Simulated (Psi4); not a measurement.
**HI (SMILES I): CCSD/def2-TZVPPD (core potential)**

Aim: the vertical singlet–triplet gap of HI at CCSD/def2-TZVPPD (core potential), from 2 runs. 

Program for the calculation: Psi4 1.11.

3 further runs of the same task are left out: 3 that didn't finish.

### 1 The structure to begin with

HI has 2 atoms, charge 0, and is taken as a singlet. As SMILES, `I`. The shape is that of a PBE0-D4/def2-TZVP optimisation.

Bond lengths: I1–H2 1.610 Å.

### 2 The energy at CCSD/def2-TZVPPD (core potential)

Input file input.dat:

```
memory 1600 MB

molecule geom {
  0 1
  I     -0.683900     0.245800    -0.346200
  H      0.683900    -0.245800     0.346200
  symmetry c1
}

set {
  reference rhf
  puream true
  e_convergence 1e-09
  d_convergence 1e-08
  scf_type pk
  num_frozen_docc 4
}

energy_value, wavefunction = energy('ccsd/def2-TZVPPD', return_wfn=True)
print_variables()
```

Started as:

```console
$ psi4 input.dat output.dat -n 1
```

output.dat:

```text
[...]
    !!!  WARNING: ECP capability is in beta. Please check occupations closely.  !!!
[...]
  Running in c1 symmetry.
[...]
  Nuclear repulsion =    8.217251164594737
[...]
  Multiplicity = 1
[...]
  Nalpha       = 13
  Nbeta        = 13
[...]
    Number of basis functions: 76
[...]
   @RHF iter   1:  -297.02536124982646   -2.58703e+00   9.30300e-03 DIIS/ADIIS
[...]
   @RHF iter  11:  -297.24284068558734   -1.70530e-12   5.80301e-09 DIIS
[...]
    Orbital Energies [Eh]
    ---------------------
    Doubly Occupied:
       1A     -7.748579     2A     -5.602751     3A     -5.593762
       4A     -5.593762     5A     -2.299436     6A     -2.293947
       7A     -2.293947     8A     -2.284212     9A     -2.284212
      10A     -0.915429    11A     -0.531624    12A     -0.387222
      13A     -0.387222
[...]
  @RHF Final Energy:  -297.24284068558734
   => Energetics <=
    Nuclear Repulsion Energy =              8.2172511645947370
    One-Electron Energy =                -534.4879706687618182
    Two-Electron Energy =                 229.0278788185797794
    Total Energy =                       -297.2428406855873391
[...]
 Multipole Moments:
 ------------------------------------------------------------------------------------
     Multipole            Electronic (a.u.)      Nuclear  (a.u.)        Total (a.u.)
 ------------------------------------------------------------------------------------
 L = 1.  Multiply by 2.5417464519 to convert [e a0] to [Debye]
 Dipole X            :         -0.0000001           -0.0000000           -0.0000001
 Dipole Y            :         -0.0000001           -0.0000000           -0.0000001
 Dipole Z            :         -2.2082311            2.4191337            0.2109026
 Magnitude           :                                                    0.2109026
[...]
      * MP2 total energy                      = -297.751716046425031
[...]
      * CCSD total energy                     = -297.729728912571318
[...]
```

It took 11 s on 1 thread of Intel Xeon Platinum 8375C at 2.90GHz (Ice Lake), shared host; peak memory 0.47 GiB.

### 3 The triplet at the same level

Input file hi.xyz:

```xyz
2
HI
I     -0.683900     0.245800    -0.346200
H      0.683900    -0.245800     0.346200
```

Input file calc.py:

```python
import psi4

psi4.set_memory('1600 MB')
psi4.set_num_threads(1)
psi4.set_output_file('psi4.out', False)

with open('hi.xyz') as f:
    atoms = ''.join(f.readlines()[2:])
geom = psi4.geometry('0 3\n' + atoms + 'symmetry c1')

psi4.set_options({
    'basis': 'def2-TZVPPD',
    'reference': 'uhf',
    'puream': True,
    'e_convergence': 1e-09,
    'd_convergence': 1e-08,
    'scf_type': 'pk',
    'num_frozen_docc': 4,
    'maxiter': 200,
})

e, wfn = psi4.energy("ccsd", return_wfn=True)
print(f'total energy {e:.8f} hartree = {e * 27.211386:.5f} eV')
for k, v in sorted(psi4.core.scalar_variables().items()):
    print(f'{k:45s} {v:18.10f}')
```

Started as:

```console
$ python calc.py
```

psi4.out:

```text
[...]
    !!!  WARNING: ECP capability is in beta. Please check occupations closely.  !!!
[...]
  Running in c1 symmetry.
[...]
  Nuclear repulsion =    8.217251164594737
[...]
  Multiplicity = 3
[...]
  Nalpha       = 14
  Nbeta        = 12
[...]
    Number of basis functions: 76
[...]
   @UHF iter   1:  -296.91333224837950   -2.47500e+00   8.14860e-03 ADIIS/DIIS
[...]
   @UHF iter  16:  -297.07390948376724   -4.49063e-12   4.41430e-09 DIIS
[...]
   @S^2 Observed:                2.018414742E+00
[...]
    Orbital Energies [Eh]
    ---------------------
    Alpha Occupied:
       1A     -7.800027     2A     -5.660519     3A     -5.644161
       4A     -5.638141     5A     -2.353787     6A     -2.348071
       7A     -2.343204     8A     -2.332642     9A     -2.330365
      10A     -0.991549    11A     -0.595369    12A     -0.496653
      13A     -0.435155    14A     -0.205258
    Alpha Virtual:
      15A      0.050878    16A      0.052923    17A      0.055793
      18A      0.078886    19A      0.144044    20A      0.148716
      21A      0.149879    22A      0.155387    23A      0.211453
      24A      0.246913    25A      0.299259    26A      0.314451
[...]
  @UHF Final Energy:  -297.07390948376724
   => Energetics <=
    Nuclear Repulsion Energy =              8.2172511645947370
    One-Electron Energy =                -533.2673423060059577
    Two-Electron Energy =                 227.9761816576440197
    Total Energy =                       -297.0739094837672383
  UHF NO Occupations:
  HONO-2 :   12  A 1.9949650
  HONO-1 :   13  A 1.0000000
[...]
 Multipole Moments:
 ------------------------------------------------------------------------------------
     Multipole            Electronic (a.u.)      Nuclear  (a.u.)        Total (a.u.)
 ------------------------------------------------------------------------------------
 L = 1.  Multiply by 2.5417464519 to convert [e a0] to [Debye]
 Dipole X            :         -0.0000001           -0.0000000           -0.0000001
 Dipole Y            :          0.0000000           -0.0000000            0.0000000
 Dipole Z            :         -2.6669459            2.4191337           -0.2478122
 Magnitude           :                                                    0.2478122
[...]
      * MP2 total energy                      = -297.561350526584533
[...]
      * CCSD total energy                     = -297.543626968236538
```

On the terminal:

```text
total energy -297.54362697 hartree = -8096.57449 eV
CC D1 DIAGNOSTIC                                    0.0000000000
CC D2 DIAGNOSTIC                                    0.0000000000
CC NEW D1 DIAGNOSTIC                                0.0000000000
CC T1 DIAGNOSTIC                                    0.0163920293
CCSD CORRELATION ENERGY                            -0.4697174845
CCSD DOUBLES ENERGY                                -0.4697174845
CCSD ITERATIONS                                    17.0000000000
CCSD OPPOSITE-SPIN CORRELATION ENERGY              -0.3117506371
CCSD SAME-SPIN CORRELATION ENERGY                  -0.1579668474
CCSD SINGLES ENERGY                                 0.0000000000
CCSD TOTAL ENERGY                                -297.5436269682
CURRENT CORRELATION ENERGY                         -0.4697174845
CURRENT ENERGY                                   -297.5436269682
CURRENT REFERENCE ENERGY                         -297.0739094838
DD SOLVATION ENERGY                                 0.0000000000
HF KINETIC ENERGY                                 114.4672377213
HF POTENTIAL ENERGY                              -411.5411472051
HF TOTAL ENERGY                                  -297.0739094838
HF VIRIAL RATIO                                     3.5952745554
MP2 CORRELATION ENERGY                             -0.4874410428
MP2 DOUBLES ENERGY                                 -0.4874410428
MP2 OPPOSITE-SPIN CORRELATION ENERGY               -0.3100786463
MP2 SAME-SPIN CORRELATION ENERGY                   -0.1773623965
MP2 SINGLES ENERGY                                 -0.0000000000
MP2 TOTAL ENERGY                                 -297.5613505266
NUCLEAR REPULSION ENERGY                            8.2172511646
ONE-ELECTRON ENERGY                              -533.2673423060
PCM POLARIZATION ENERGY                             0.0000000000
PE ENERGY                                           0.0000000000
SCF ITERATION ENERGY                             -297.0739094838
SCF ITERATIONS                                     16.0000000000
SCF TOTAL ENERGY                                 -297.0739094838
TWO-ELECTRON ENERGY                               227.9761816576
```

Wall time 26 s (1 thread of Intel Xeon Platinum 8375C at 2.90GHz (Ice Lake), shared host); peak memory 0.48 GiB.

### 4 Summary of results

Level: CCSD/def2-TZVPPD (core potential), 4 core orbitals frozen.

| quantity | value |
| --- | --- |
| singlet: total energy | -297.72973 Eh |
| singlet: HOMO energy (Hartree–Fock orbitals) | -10.54 eV |
| singlet: LUMO energy (Hartree–Fock orbitals) | 1.41 eV |
| singlet: HOMO–LUMO gap (Hartree–Fock orbitals) | 11.95 eV |
| singlet: correlation energy (4 core orbitals frozen) | -486.9 mEh |
| singlet: T1 diagnostic | 0.007 |
| triplet: total energy | -297.54363 Eh |
| triplet: HOMO energy (Hartree–Fock orbitals) (highest over α and β) | -5.59 eV |
| triplet: LUMO energy (Hartree–Fock orbitals) (lowest over α and β) | -1.93 eV |
| triplet: correlation energy (4 core orbitals frozen) | -469.7 mEh |
| triplet: ⟨S²⟩ of the reference determinant | 2.018 |
| triplet: T1 diagnostic | 0.016 |
| vertical energy of the triplet above the singlet | 5.064 eV |

**Reading.** At this shape the triplet lies 5.06 eV (117 kcal/mol) above the singlet.
